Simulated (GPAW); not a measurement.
# FeO2 (R-3m) in GPAW: reference runs

How does FeO2 come out in PBEsol? The cell is run as given.

Program: GPAW 26.7.0. These are calculated values, not measurements. Logs are shortened: lines on timing, memory, paths and dates and some standing lists are left out, and cuts for length are marked. The log counts tension as positive stress, the text compression.

### 1 Starting point

Symmetry: R-3m, No. 166, trigonal system. Conventional cell: a = 2.992 Å, b = 2.992 Å, c = 14.763 Å, α = 90.00°, β = 90.00°, γ = 120.00°. Fe (site symmetry -3m) has 6 O at 1.98 Å as nearest neighbours. O (site symmetry 3m) is surrounded by 3 Fe at 1.98 Å.

The cell comes from a database or a generator and needn't be the stable form of this composition.

### 2 Single point, PBEsol, collinear spin, ferromagnetic start

Contents of run.py:

```python
from ase import Atoms
from ase.dft.bandgap import bandgap
from ase.io import write
from ase.units import Bohr, GPa
from gpaw import GPAW, PW, setup_paths
from gpaw.elf import elf_from_dft_calculation

setup_paths.insert(0, '.')

atoms = Atoms(['Fe', 'O', 'O'],
              cell=[[1.4958539147, 0.8636316603, 4.9211385085],
                    [-1.4958539147, 0.8636316603, 4.9211385085],
                    [0.0, -1.7272633207, 4.9211385085]],
              scaled_positions=[[0.5, 0.5, 0.5],
                                [0.232084, 0.232084, 0.232084],
                                [0.767916, 0.767916, 0.767916]],
              pbc=True)
atoms.set_initial_magnetic_moments([3.0, 0.0, 0.0])

calc = GPAW(mode=PW(800),
            xc='PBEsol',
            kpts={'size': (10, 10, 10), 'gamma': True},
            occupations={'name': 'fermi-dirac', 'width': 0.05},
            nbands=21,
            convergence={'density': 1e-05, 'energy': 1e-05},
            maxiter=150,
            txt='gpaw.txt')
atoms.calc = calc
energy = atoms.get_potential_energy()
forces = atoms.get_forces()
stress = atoms.get_stress()
calc.write('gs.gpw')
write('result.traj', atoms)
print(f'Energy: {energy:.6f} eV')
print('Forces (eV/A):')
print(forces.round(4))
print('Stress (GPa):', (stress / GPa).round(3))
print('Moments:', calc.get_magnetic_moments().round(3))
print('Fermi level:', round(calc.get_fermi_level(), 4), 'eV')
print(f'Gap: {bandgap(calc)[0]:.4f} eV, direct: {bandgap(calc, direct=True)[0]:.4f} eV')

# fields on the real-space grid
write('density.cube', atoms, data=calc.get_pseudo_density() * Bohr**3)
write('potential.cube', atoms, data=calc.get_electrostatic_potential())
write('spin.cube', atoms, data=(calc.get_pseudo_density(spin=0) - calc.get_pseudo_density(spin=1)) * Bohr**3)
write('elf.cube', atoms, data=elf_from_dft_calculation(calc).data)
```

Potentials or basis: PAW data sets generated in the run's folder for this functional, pw.

The run is started by

```
gpaw-setup -f PBEsol Fe O
OMP_NUM_THREADS=1 python run.py
```

gpaw.txt:

```text
__  _  _
 | _ |_)|_||  |
 |__||  | ||/\| - 26.7.0

Input parameters:
  mode=PW(ecut=800.0),
  convergence={'density': 1e-05, 'energy': 1e-05},
  kpts=MonkhorstPack(size=(10, 10, 10), gamma=True),
  maxiter=150,
  nbands=21,
  occupations=Occupations(name='fermi-dirac', width=0.05),
  xc=XC(name='PBEsol')

Diagonalizing LCAO Hamiltonian
Converting LCAO to pw mode

       O

       Fe

       O

Atoms  # Å, Bohr magnetons
|   | symbol |         x |         y |         z |    initial magnetic moments |
|---|--------|-----------|-----------|-----------|-----------------------------|
| 0 |     Fe |  0.000000 | -0.000000 |  7.381708 | ( 0.0000,  0.0000,  3.0000) |
| 1 |      O | -0.000000 | -0.000000 |  3.426353 | ( 0.0000,  0.0000,  0.0000) |
| 2 |      O | -0.000000 | -0.000000 | 11.337063 | ( 0.0000,  0.0000,  0.0000) |

Unit cell  # Å
| periodic |         x |         y |        z |  lengths |    angles |
|----------|-----------|-----------|----------|----------|-----------|
|      yes |  1.495854 |  0.863632 | 4.921139 | 5.215462 | 33.334310 |
|      yes | -1.495854 |  0.863632 | 4.921139 | 5.215462 | 33.334310 |
|      yes |  0.000000 | -1.727263 | 4.921139 | 5.215462 | 33.334310 |

Number of symmetries: 12
Symmetry operations  # r_c * U_cc + t_c -> r_c
|    | kind |            matrix            |
|----|------|------------------------------|
|  0 |  E   |  1, 0, 0,  0, 1, 0,  0, 0, 1 |
|  1 |  σ   |  1, 0, 0,  0, 0, 1,  0, 1, 0 |
|  2 |  σ   |  0, 1, 0,  1, 0, 0,  0, 0, 1 |
|  3 |  C3  |  0, 1, 0,  0, 0, 1,  1, 0, 0 |
|  4 |  C3  |  0, 0, 1,  1, 0, 0,  0, 1, 0 |
|  5 |  σ   |  0, 0, 1,  0, 1, 0,  1, 0, 0 |
|  6 |  C2  |  0, 0,-1,  0,-1, 0, -1, 0, 0 |
|  7 |  S6  |  0, 0,-1, -1, 0, 0,  0,-1, 0 |
|  8 |  S6  |  0,-1, 0,  0, 0,-1, -1, 0, 0 |
|  9 |  C2  |  0,-1, 0, -1, 0, 0,  0, 0,-1 |
| 10 |  C2  | -1, 0, 0,  0, 0,-1,  0,-1, 0 |
| 11 |  i   | -1, 0, 0,  0,-1, 0,  0, 0,-1 |

BZ-sampling:
  Number of BZ points: 1000
  Number of IBZ points: 116

  Monkhorst-Pack size: [10, 10, 10]
  Monkhorst-Pack shift: [0.05, 0.05, 0.05]

K-points  # in reciprocal-cell coordinates
|     |                                coordinates |     weight |
|-----|--------------------------------------------|------------|
|   0 | (  0.00000000,   0.00000000,   0.00000000) | 0.00100000 |
|   1 | (  0.10000000,   0.00000000,  -0.10000000) | 0.00600000 |
|   2 | (  0.10000000,   0.00000000,   0.00000000) | 0.00600000 |
|   3 | (  0.10000000,   0.10000000,  -0.10000000) | 0.00600000 |
|   4 | (  0.10000000,   0.10000000,   0.00000000) | 0.00600000 |
|   5 | (  0.10000000,   0.10000000,   0.10000000) | 0.00200000 |
|   6 | (  0.20000000,  -0.10000000,  -0.10000000) | 0.00600000 |
|   7 | (  0.20000000,   0.00000000,  -0.20000000) | 0.00600000 |
|   8 | (  0.20000000,   0.00000000,  -0.10000000) | 0.01200000 |
|   9 | (  0.20000000,   0.00000000,   0.00000000) | 0.00600000 |
| ... |                                            |            |
| 115 | (  0.50000000,   0.50000000,   0.50000000) | 0.00100000 |

Plane wave coefficients: 1976
Cutoff: 800.0 eV

Spin-components: 2 (collinear spins)
Bands:           21
Projectors:      16
Spin-degeneracy: 1
Datatype:        complex128

Parallelization:
  kpt:    1
  domain: 1
  band:   1

Density:
  Valence electrons: 20.0
  Components: 2
  Grid points: [35 35 35]
  Charge: 0.0  # |e|

Potential:
  Grid points: [35 35 35]

species:
  Fe:
    name:    Iron
    Z:       26.0
    valence: 8
    core:    18
    charge:  0.0  # [|e|]
    compensation charges:
      type: gauss
      rc: 0.33  # [Å]
      lmax: 2
    cutoffs:
      filter: 2.06  # [Å]
      core: 2.67  # [Å]
    projectors
    | kind |    occ | energy [eV] | rcut [Å] |
    |------|--------|-------------|----------|
    |   4s |  2.000 |      -5.310 |    1.164 |
    |   4p |  0.000 |      -1.300 |    1.058 |
    |   3d |  6.000 |      -7.529 |    1.058 |
    |    s |        |      21.902 |    1.164 |
    |    p |        |      25.911 |    1.058 |
    |    d |        |      19.682 |    1.058 |

    Using partial waves for Fe as LCAO basis

  O:
    name:    Oxygen
    Z:       8.0
    valence: 6
    core:    2
    charge:  0.0  # [|e|]
    compensation charges:
      type: gauss
      rc: 0.21  # [Å]
      lmax: 2
    cutoffs:
      filter: 1.17  # [Å]
      core: 0.83  # [Å]
    projectors
    | kind |    occ | energy [eV] | rcut [Å] |
    |------|--------|-------------|----------|
    |   2s |  2.000 |     -23.808 |    0.688 |
    |   2p |  4.000 |      -8.972 |    0.598 |
    |    s |        |       3.404 |    0.688 |
    |    p |        |      18.239 |    0.598 |
    |    d |        |       0.000 |    0.619 |

    Using partial waves for O as LCAO basis

Reference energy: -38655.083473  # eV

eigensolver:
  PPCG
  Converge bands: occupied
  niter=2

density mixing:
  MSR1-Mixer
  Pratt-step length: 0.05
  Maximum mixing coefficient: 0.75
  Old densities: 10
  SVD Regularization: 0.005
  Good broyden scale: 1.0
  Trust region scale: 1.0
  Backstep threshold: 4.0
  History deletion threshold: 6.0
  Fourier metric: weight=20.0, sigma=0.015

occupation numbers:
  Fermi-Dirac:
    width: 0.0500  # eV

poisson solver:
  ecut: 6400.0  # eV

xc functional:
  name: PBEsol with 2 nearest neighbor stencil

convergence criteria:
- Maximum integral of absolute [dens]ity change: 1e-05 electrons / valence electron
- Maximum [total energy] change in last 3 cyles: 1e-05 eV / valence electron
- Maximum integral of absolute [eigenst]ate change: 4e-08 eV^2 / valence electron
maximum number of iterations: 150

SCF iterations
|iter     | |      energy | eigst |  dens |  magmom |
|---------|-|-------------|-------|-------|---------|
|iter:   1| |  -25.729124 | -0.10 |       |  +3.0015|
|iter:   2| |  -24.256257 | -1.83 | -0.65 |  +3.0467|
|iter:   3| |  -23.645096 | -1.41 | -0.78 |  +3.0676|
|iter:   4| |  -23.336496 | -2.32 | -0.91 |  +2.9519|
|iter:   5| |  -23.456724 | -2.82 | -1.13 |  +2.4651|
|iter:   6| |  -23.471323 | -2.90 | -1.31 |  +2.0798|
|iter:   7| |  -23.482669 | -3.90 | -1.87 |  +1.9892|
|iter:   8| |  -23.486214 | -4.44 | -2.10 |  +2.0039|
|iter:   9| |  -23.486908 | -4.88 | -2.55 |  +2.0004|
|iter:  10| |  -23.486933 | -6.11 | -3.15 |  +2.0010|
|iter:  11| |  -23.486946c| -7.17 | -3.70 |  +2.0005|
|iter:  12| |  -23.486959c| -7.18 | -4.02 |  +2.0000|
|iter:  13| |  -23.486967c| -7.87c| -4.36 |  +2.0000|
|iter:  14| |  -23.486970c| -7.67c| -4.62 |  +2.0000|
|iter:  15| |  -23.486971c| -7.95c| -5.13c|  +2.0000|

Converged in 15 steps
Energy contributions relative to reference atoms: (reference = -38655.083473)

Energy contributions:
  Kinetic:          -3.232343
  Coulomb:          -2.675748
  Zero:              0.616142
  External:          0.000000
  Xc:              -18.176519
  Entropy:          -0.037005
  Spinorbit:         0.000000
  ----------------------------
  Free energy:     -23.505474
  Extrapolated:    -23.486971

dipole moment: (0.000000, 0.000000, -0.000070)  # |e|*Ang

Total magnetic moment: (0.000000, 0.000000, 2.000006)

Local magnetic moments
|        x |        y |        z |
|----------|----------|----------|
| 0.000000 | 0.000000 | 1.881970 |  # Fe   0
| 0.000000 | 0.000000 | 0.019971 |  # O    1
| 0.000000 | 0.000000 | 0.019971 |  # O    2

Fermi level: 2.554
Eigenvalues  # (at kpt = [0.000, 0.000, 0.000])
| band index |      eig [eV] | occ [0-1] |      eig [eV] | occ [0-1] |
|------------|---------------|-----------|---------------|-----------|
|          0 |       -16.564 |     1.000 |       -16.486 |     1.000 |
|        ... |               |           |               |           |
|          3 |        -3.060 |     1.000 |        -2.381 |     1.000 |
|          4 |        -3.060 |     1.000 |        -2.381 |     1.000 |
|          5 |        -0.045 |     1.000 |         0.878 |     1.000 |
|          6 |        -0.045 |     1.000 |         0.878 |     1.000 |
|          7 |         0.855 |     1.000 |         1.227 |     1.000 |
|          8 |         0.855 |     1.000 |         2.057 |     1.000 |
|          9 |         1.107 |     1.000 |         2.059 |     1.000 |
|         10 |         1.669 |     1.000 |         3.418 |     0.000 |
|         11 |         4.130 |     0.000 |         5.067 |     0.000 |
|         12 |         4.130 |     0.000 |         5.068 |     0.000 |
|         13 |         8.306 |     0.000 |         8.528 |     0.000 |
|         14 |        11.731 |     0.000 |        12.008 |     0.000 |
|         15 |        15.114 |     0.000 |        15.361 |     0.000 |
|         16 |        19.764 |     0.000 |        20.256 |     0.000 |
|         17 |        19.764 |     0.000 |        20.256 |     0.000 |
|        ... |               |           |               |           |
|         20 |        23.623 |     0.000 |        24.052 |     0.000 |

No gap
No difference between direct/indirect transitions

Forces  # eV/Ang
|        x |        y |        z |
|----------|----------|----------|
|  0.00000 |  0.00000 | -0.00000 |  # Fe   0
|  0.00000 |  0.00000 | -1.43843 |  # O    1
| -0.00000 | -0.00000 |  1.43843 |  # O    2

Stress tensor  # eV/Ang^3
|         x |         y |        z |
|-----------|-----------|----------|
|  0.173284 | -0.000000 | 0.000000 |
| -0.000000 |  0.173284 | 0.000000 |
|  0.000000 |  0.000000 | 0.076334 |

# Writing to gs.gpw (mode='')
```

Wall time 11 min (1 thread of Arm Neoverse V1, shared host); peak memory 0.43 GiB.

Results:

```yaml
Free_energy: -23.5055 eV
Pressure: -22.6 GPa
Largest_force: 1.438 eV/Å
Band_gap_on_the_k_mesh: none (metal or under the smearing width)
Net_moment: 2.00 μB per cell
Site_moments: Fe +1.88; O +0.02 μB
```

Forces on the atoms (eV/Å):
```
Fe   0.000  0.000  0.000
O    0.000  0.000 -1.438
O    0.000  0.000  1.438
```

Levels at points of the mesh, in eV from the Fermi level:
Spin up:
| k point | band 8 | band 9 | band 10 | band 11 | band 12 | band 13 | band 14 | band 15 |
| --- | --- | --- | --- | --- | --- | --- | --- | --- |
| (0.00, 0.00, 0.00) | -1.70 | -1.70 | -1.45 | -0.89 | 1.58 | 1.58 | 5.75 | 9.18 |
| (0.50, 0.00, 0.00) | -2.33 | -2.32 | -2.12 | -1.58 | 0.76 | 1.47 | 10.95 | 11.28 |
| (0.50, 0.50, 0.00) | -2.33 | -2.14 | -2.13 | -1.65 | 0.92 | 1.52 | 10.08 | 11.05 |
| (0.50, 0.50, 0.50) | -2.30 | -1.73 | -1.73 | -0.76 | 1.59 | 1.59 | 7.56 | 7.88 |
Spin down:
```csv
k point,band 5,band 6,band 7,band 8,band 9,band 10,band 11,band 12,band 13,band 14
"(0.00, 0.00, 0.00)",-4.94,-1.68,-1.68,-1.33,-0.50,-0.50,0.86,2.51,2.51,5.97
"(0.50, 0.00, 0.00)",-4.23,-3.35,-3.05,-2.19,-0.14,-0.06,0.26,1.82,2.39,11.07
"(0.50, 0.50, 0.00)",-4.19,-3.10,-3.04,-2.02,-0.22,-0.06,0.25,1.93,2.43,10.27
"(0.50, 0.50, 0.50)",-4.61,-2.20,-1.70,-1.70,-0.50,-0.49,0.90,2.53,2.53,7.90
```

Caveat: so large a pressure means that the cell lies far from this level's equilibrium, or that cutoff or potentials fall short; a cell with one magnetic atom can't hold antiferromagnetic order, which such compounds often take; semilocal functionals often make such compounds metallic where correlation or magnetic order opens a gap, which also shifts bond lengths; forces of over 1 eV/Å show positions far from the minimum, so gaps and moduli don't describe the material at rest; the program warned that so skewed a cell can give wrong results. With open d or f shells a metallic result of PBEsol can be an artefact of self-interaction; +U or a hybrid may open a gap.
